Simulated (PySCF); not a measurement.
# C4H3NO3: the cost of one run

Programs: PySCF 2.14.0, with density-fitted response routines of our own. Each step states its level of theory. These are calculated values for one molecule in the gas phase, unless marked as measured. Atoms are numbered from 0 throughout.

### 1 The molecule as given

11 atoms, charge 0, multiplicity 1; geometry from: GFN2-xTB.

Bonds of the start (Å): O0–N1 1.21, N1–O2 1.22, N1–C3 1.42, C3–C4 1.37, C4–C5 1.41, C5–C6 1.37, C6–O7 1.33, O7–C3 1.35, C4–H8 1.07, C5–H9 1.07, C6–H10 1.07.

### 2 Optimising the geometry at PBE0-D3(BJ)/def2-SVP

Job settings and geometry (Å):

```
{"job": {"xc": "PBE0", "basis": "def2-SVP", "d3": "d3bj", "grid": 1, "kind": "geom"}, "charge": 0, "multiplicity": 1}
O      2.575729    -1.070499    -0.490671
N      2.022350    -0.103867    -0.016068
O      2.574946     0.859463     0.477388
C      0.606452    -0.076881    -0.029241
C     -0.265316     0.880228     0.433878
C     -1.549545     0.376235     0.157185
C     -1.357740    -0.836888    -0.447925
O     -0.061778    -1.115144    -0.563160
H     -0.000545     1.805453     0.902207
H     -2.485901     0.845668     0.375698
H     -2.053226    -1.561098    -0.825255
```

Started as:

```sh
$ OMP_NUM_THREADS=1 python probes_run.py task.json out
```

One launch serves the whole session: the jobs run in the order shown.

Q: Estimate the wall time and peak memory of this first job on 1 thread of Intel Xeon 6975P-C, shared host.

About 41 s, with a peak of 0.5 GiB.
